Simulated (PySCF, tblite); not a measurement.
# C5H8F2GeS: geometry, infrared bands and NMR shifts

Wanted: the infrared bands and NMR shifts of C5H8F2GeS (`CC#CC[S][GeH2][CH](F)F`), by calculation.

Programs: tblite 0.8.0 and PySCF 2.14.0, with density-fitted response routines of our own. Each step states its level of theory. These are calculated values for one molecule in the gas phase, unless marked as measured. Atoms count from 0, in the outputs and in this text.

## Step 1: The molecule as given

17 atoms, charge 0, multiplicity 1; geometry from: force field or distance geometry start.

Bonds of the start (Å): C0–C1 1.46, C1–C2 1.23, C2–C3 1.46, C3–S4 1.80, S4–Ge5 2.21, Ge5–C6 1.95, C6–F7 1.39, C6–F8 1.36, C0–H9 1.14, C0–H10 1.10, C0–H11 1.10, C3–H12 1.10, C3–H13 1.13, Ge5–H14 1.54, Ge5–H15 1.56, C6–H16 1.13.

## Step 2: Geometry optimisation with GFN2-xTB

Job settings and geometry (Å):

```
{"job": {"kind": "relax", "xc": "GFN2-xTB", "basis": "xTB"}, "charge": 0, "multiplicity": 1}
C     -3.435600     0.489400    -1.184400
C     -2.517600     0.185900    -0.085300
C     -1.737100    -0.090300     0.817900
C     -0.823800    -0.423800     1.909200
S      0.622700    -1.209300     1.171800
Ge     1.808300     0.147600    -0.103700
C      3.688600    -0.353500    -0.083000
F      3.908300    -1.603400    -0.639800
F      4.517500     0.599200    -0.600900
H     -4.511300     0.365800    -0.822200
H     -3.327600     1.542000    -1.500000
H     -3.262700    -0.195800    -2.021800
H     -0.564300     0.433000     2.547500
H     -1.290600    -1.225400     2.553600
H      1.219800     0.224500    -1.522100
H      1.718200     1.589100     0.493900
H      3.980200    -0.462900     1.008000
```

Command:

```sh
$ OMP_NUM_THREADS=1 python probes_run.py task.json out
```

The driver reads the jobs from task.json and runs them one after another.

Log:

```text
step      E/eV     max force
  0    -798.86839    2.179
  1    -799.00703    5.305
  2    -799.15980    1.676
  3    -799.22387    0.676
  4    -799.25485    0.292
  5    -799.27444    0.387
  6    -799.28405    0.246
  7    -799.29149    0.244
  8    -799.29674    0.234
  9    -799.30306    0.284
 10    -799.30934    0.234
 11    -799.31422    0.157
 12    -799.31750    0.143
 13    -799.32052    0.153
 14    -799.32384    0.136
 15    -799.32680    0.114
 16    -799.32886    0.108
 17    -799.33043    0.100
 18    -799.33207    0.099
 19    -799.33374    0.097
 20    -799.33529    0.102
 21    -799.33684    0.125
 22    -799.33865    0.130
 23    -799.34064    0.105
 24    -799.34219    0.077
 25    -799.34299    0.063
 26    -799.34346    0.063
 27    -799.34398    0.060
 28    -799.34467    0.063
 29    -799.34539    0.060
 30    -799.34597    0.056
 31    -799.34642    0.058
 32    -799.34688    0.048
 33    -799.34738    0.048
 34    -799.34788    0.045
 35    -799.34832    0.060
 36    -799.34880    0.063
 37    -799.34940    0.068
 38    -799.35016    0.091
 39    -799.35096    0.076
 40    -799.35163    0.068
 41    -799.35213    0.068
 42    -799.35257    0.065
 43    -799.35307    0.079
 44    -799.35363    0.067
 45    -799.35423    0.068
 46    -799.35479    0.064
 47    -799.35523    0.045
 48    -799.35550    0.037
 49    -799.35569    0.030
 50    -799.35585    0.037
 51    -799.35601    0.034
 52    -799.35618    0.032
 53    -799.35637    0.037
 54    -799.35662    0.045
 55    -799.35698    0.064
 56    -799.35745    0.068
 57    -799.35792    0.054
 58    -799.35830    0.044
 59    -799.35863    0.049
 60    -799.35904    0.070
 61    -799.35961    0.075
 62    -799.36028    0.056
 63    -799.36090    0.048
 64    -799.36143    0.050
 65    -799.36194    0.059
 66    -799.36250    0.059
 67    -799.36320    0.066
 68    -799.36405    0.080
 69    -799.36488    0.075
 70    -799.36554    0.065
 71    -799.36618    0.056
 72    -799.36671    0.051
 73    -799.36745    0.061
 74    -799.36810    0.061
 75    -799.36904    0.082
 76    -799.36994    0.105
 77    -799.37094    0.084
 78    -799.37207    0.152
 79    -799.37365    0.142
 80    -799.37628    0.139
 81    -799.37812    0.139
 82    -799.37907    0.065
 83    -799.37967    0.054
 84    -799.38008    0.055
 85    -799.38050    0.037
 86    -799.38082    0.053
 87    -799.38105    0.042
 88    -799.38122    0.032
 89    -799.38135    0.038
 90    -799.38149    0.055
 91    -799.38158    0.025
 92    -799.38163    0.013
 93    -799.38165    0.014
 94    -799.38167    0.009
```

Step by step: (not every step is listed)

```tsv
step	energy from step 0 (eV)	largest force (eV/Å)
0	0.0000	2.1791
1	-0.1386	5.3049
2	-0.2914	1.6760
3	-0.3555	0.6759
4	-0.3865	0.2923
5	-0.4061	0.3874
6	-0.4157	0.2462
7	-0.4231	0.2438
8	-0.4284	0.2340
16	-0.4605	0.1079
24	-0.4738	0.0774
32	-0.4785	0.0485
40	-0.4832	0.0683
48	-0.4871	0.0374
56	-0.4891	0.0682
64	-0.4930	0.0500
72	-0.4983	0.0513
80	-0.5079	0.1394
88	-0.5128	0.0318
89	-0.5130	0.0384
90	-0.5131	0.0553
91	-0.5132	0.0255
92	-0.5132	0.0130
93	-0.5133	0.0140
94	-0.5133	0.0092
```

Close pairs (by a distance rule), those that changed most:

```tsv
bond	before (Å)	after (Å)	change (Å)
Ge5–C6	1.946	2.014	+0.068
C3–S4	1.804	1.857	+0.054
C0–H9	1.142	1.090	-0.052
Ge5–H15	1.563	1.515	-0.048
C3–H13	1.129	1.090	-0.039
C6–H16	1.135	1.098	-0.037
Ge5–H14	1.538	1.508	-0.030
C6–F7	1.386	1.359	-0.027
```

The final coordinates are the input of the step that follows.

## Step 3: Vibrational analysis with GFN2-xTB

Job settings and geometry (Å):

```
{"job": {"kind": "ir", "xc": "GFN2-xTB", "basis": "xTB"}, "charge": 0, "multiplicity": 1}
C     -3.018583     0.420844    -1.291838
C     -2.253088     0.146020    -0.097960
C     -1.649983    -0.078700     0.915571
C     -0.871957    -0.381212     2.084986
S      0.734406    -1.212008     1.662565
Ge     1.514647     0.189424     0.152166
C      3.409544    -0.372493    -0.234684
F      3.402914    -1.207585    -1.307055
F      4.131274     0.719372    -0.604185
H     -4.081797     0.299566    -1.087060
H     -2.835133     1.440014    -1.630290
H     -2.729713    -0.273208    -2.080462
H     -0.637253     0.521101     2.650845
H     -1.386820    -1.097112     2.725980
H      0.769837     0.159075    -1.158433
H      1.533069     1.613424     0.668076
H      3.961638    -0.874490     0.570256
```

Log:

```text
mode    cm-1     km/mol
  1      12.9      1.00
  2      16.5      1.54
  3      24.9      0.03
  4      35.9      0.39
  5      65.3      3.48
  6      90.1      0.80
  7     145.3      2.26
  8     194.3      3.48
  9     216.9      5.59
 10     244.6     15.08
 11     268.1      1.49
 12     290.3      0.13
 13     383.2      8.25
 14     410.4     60.64
 15     422.9     31.07
 16     481.9      8.52
 17     543.8     12.46
 18     591.1     65.07
 19     656.7    224.18
 20     664.2     65.53
 21     792.2      4.70
 22     807.4    198.60
 23     852.5      5.90
 24     995.1    140.11
 25    1021.1      9.32
 26    1023.4      7.71
 27    1059.5     84.54
 28    1109.9      1.87
 29    1186.7     22.24
 30    1201.0     30.14
 31    1232.2      4.98
 32    1257.2      2.58
 33    1388.0      5.46
 34    1409.2      4.15
 35    1449.6      6.42
 36    1449.9      7.88
 37    1882.4    208.05
 38    1956.6    385.80
 39    2396.8     28.57
 40    2893.5     30.17
 41    2957.9      8.90
 42    2982.6      3.58
 43    3007.8     16.29
 44    3008.3     16.86
 45    3014.3     18.91
```

Which atoms move in the most intense modes:

```tsv
cm⁻¹	km/mol	atoms
591	65.1	H15 69 %, C6 13 %
657	224.2	H14 43 %, C6 15 %, H15 14 %, C3 14 %
664	65.5	C3 51 %, S4 16 %, H14 13 %
807	198.6	H15 49 %, H14 47 %
995	140.1	C6 62 %, F8 18 %, F7 17 %
1060	84.5	C6 54 %, F7 20 %, F8 19 %
1882	208.1	H15 80 %, H14 19 %
1957	385.8	H14 80 %, H15 19 %
```

## Step 4: NMR shieldings: PBE0/pcSseg-1

The job, as its differences from that of step 3:

```diff
@@ -1,2 +1,2 @@
-{"job": {"kind": "ir", "xc": "GFN2-xTB", "basis": "xTB"}, "charge": 0, "multiplicity": 1}
+{"job": {"kind": "nmr", "xc": "PBE0", "basis": "pcSseg-1"}, "charge": 0, "multiplicity": 1}
 C     -3.018583     0.420844    -1.291838
```

With the program's defaults for keys left out, this is: GIAO PBE0/pcSseg-1 NMR shielding, non-relativistic, gas phase.

Log:

```text
coarse grid: 70008 points
cycle   1  E = -2868.9294917821  dE =  4.178e-01  |g| = 1.097e+00  |ddm| = 4.228e+00
cycle   2  E = -2868.8335480679  dE =  9.594e-02  |g| = 1.325e+00  |ddm| = 1.476e+00
cycle   3  E = -2869.0595236989  dE = -2.260e-01  |g| = 1.598e-01  |ddm| = 8.537e-01
cycle   4  E = -2869.0632519704  dE = -3.728e-03  |g| = 6.020e-02  |ddm| = 1.303e-01
cycle   5  E = -2869.0636994442  dE = -4.475e-04  |g| = 1.675e-02  |ddm| = 4.448e-02
cycle   6  E = -2869.0637541123  dE = -5.467e-05  |g| = 7.778e-03  |ddm| = 1.841e-02
cycle   7  E = -2869.0637681758  dE = -1.406e-05  |g| = 1.335e-03  |ddm| = 6.116e-03
cycle   8  E = -2869.0637685924  dE = -4.166e-07  |g| = 3.560e-04  |ddm| = 2.129e-03
final grid: 147008 points
cycle   9  E = -2869.0637922808  dE = -1.448e-08  |g| = 4.844e-04  |ddm| = 3.655e-03
cycle  10  E = -2869.0637922344  dE =  4.639e-08  |g| = 6.594e-04  |ddm| = 1.489e-03
cycle  11  E = -2869.0637923405  dE = -1.061e-07  |g| = 9.410e-05  |ddm| = 8.096e-04
cycle  12  E = -2869.0637923426  dE = -2.075e-09  |g| = 2.124e-05  |ddm| = 8.531e-05
cycle  13  E = -2869.0637923427  dE = -9.322e-11  |g| = 4.238e-06  |ddm| = 1.890e-05
converged SCF energy = -2869.0637923427

GIAO shielding tensors (ppm)
atom      isotropic    diamagn.    paramagn.     s11        s22        s33       span
  0 C      182.269     252.524     -70.255    174.636    175.311    196.860     22.224
  1 C       94.657     266.979    -172.322     15.129     22.358    246.483    231.354
  2 C      105.600     264.219    -158.619     13.108     27.088    276.603    263.495
  3 C      164.485     254.962     -90.477    148.842    165.991    178.622     29.780
  4 S      625.798    1058.985    -433.187    448.325    532.199    896.869    448.544
  5 Ge    1417.877    2757.826   -1339.950   1322.106   1418.582   1512.941    190.835
  6 C       58.296     247.729    -189.433     35.876     66.081     72.931     37.055
  7 F      307.362     474.203    -166.840    184.407    311.330    426.350    241.944
  8 F      308.906     471.593    -162.687    176.253    311.274    439.191    262.938
  9 H       29.635      24.915       4.720     24.173     27.463     37.270     13.097
 10 H       29.707      30.048      -0.341     24.539     28.183     36.399     11.860
 11 H       29.580      30.982      -1.402     24.322     28.462     35.956     11.634
 12 H       28.243      30.683      -2.440     22.071     27.376     35.283     13.211
 13 H       28.395      29.138      -0.744     21.703     26.848     36.633     14.930
 14 H       26.596      31.666      -5.071     19.481     23.582     36.724     17.244
 15 H       26.759      30.457      -3.698     20.133     22.464     37.680     17.547
 16 H       25.062      27.735      -2.673     22.960     24.358     27.868      4.908
```

It took 91 s on 1 thread of Arm Neoverse N1, shared host; peak memory 1.1 GiB.

The references, computed at this level on geometries of the same kind, shield at (ppm): ¹H TMS 31.72, ¹³C TMS 186.9, ¹⁹F CFCl3 170.9, ³³S CS2 504, ⁷³Ge GeMe4 1331. Their shielding less the atom's gives the shift. The references are single molecules in the gas phase, so shifts against H2O, NH3, PH3, H3PO4 or CFCl3 are not on the usual liquid scales and can be off by tens of ppm. Atoms listed in one row are averaged.

```tsv
atoms	environment	σ (ppm)	δ (ppm)
C6	sp3 CH bonded to 2 F and Ge	58.3	128.6
C1	alkyne carbon	94.7	92.3
C2	alkyne carbon	105.6	81.3
C3	propargylic sp3 CH2 bonded to S	164.5	22.4
C0	propargylic methyl carbon	182.3	4.7
H16	hydrogen on an sp3 CH bonded to 2 F and Ge	25.06	6.65
H14, H15	hydrogen on a germanium bonded to C, S	26.68	5.04
H12, H13	hydrogen on a propargylic sp3 CH2 bonded to S	28.32	3.40
H9, H10, H11	hydrogen on a propargylic methyl carbon	29.64	2.08
S4	sulfur bonded to C, Ge	626	-122
Ge5	germanium bonded to C, S, 2 H	1418	-87
F7, F8	fluorine of a CF2 group	308.1	-137.2
```

The run also stored atomic charges by several schemes (e):

```tsv
atoms	Mulliken	IAO	Hirshfeld	ESP fit
C0	-0.19	-0.44	-0.09	-0.54
C1	-0.23	-0.03	-0.04	0.10
C2	-0.08	-0.09	-0.08	-0.15
C3	-0.30	-0.33	-0.05	-0.27
S4	-0.20	-0.17	-0.10	-0.23
Ge5	0.34	0.56	0.29	0.13
C6	0.28	0.22	0.07	0.29
F7, F8	-0.30	-0.30	-0.11	-0.21
```

Mayer bond orders: C0–C1 1.22, C1–C2 2.56, C2–C3 1.10, C3–S4 1.00, S4–Ge5 1.00, Ge5–C6 0.86, C6–F7 0.91, C6–F8 0.91.

## Step 5: What came out

| quantity | value |
| --- | --- |
| strongest single infrared mode (GFN2-xTB) | 1957 cm⁻¹, 386 km/mol |
| zero-point energy (GFN2-xTB) | 68.8 kcal/mol |
| ¹³C shifts against TMS (PBE0/pcSseg-1) | 128.6, 92.3, 81.3, 22.4, 4.7 ppm |
| ¹H shifts against TMS (PBE0/pcSseg-1, means over atoms taken as alike) | 6.65, 5.04, 3.40, 2.08 ppm |
| ³³S shifts against CS2 (PBE0/pcSseg-1) | -122 ppm |
| ⁷³Ge shifts against GeMe4 (PBE0/pcSseg-1) | -87 ppm |
| ¹⁹F shifts against CFCl3 (PBE0/pcSseg-1, means over atoms taken as alike) | -137.2 ppm |

What this shows: Over 94 steps the energy fell by 0.513 eV; of the close pairs, Ge5–C6 changed most, 1.946 to 2.014 Å. No mode is imaginary among the 45: a minimum at this level. The strongest single mode, at 1957 cm⁻¹, moves mainly H14. Unscaled tight-binding wavenumbers are off by several per cent, some by more. Its intensities can rank the bands wrongly. H16 (hydrogen on an sp3 CH bonded to 2 F and Ge) lies farthest downfield among hydrogen, at 6.65 ppm; its carbon carries F, an electronegative neighbour. At PBE0/pcSseg-1: Shielding is most anisotropic at S4 (span 449 ppm, paramagnetic term -433 ppm). Spin-orbit coupling is left out, which matters for shieldings and couplings at and beside the heavy atoms.
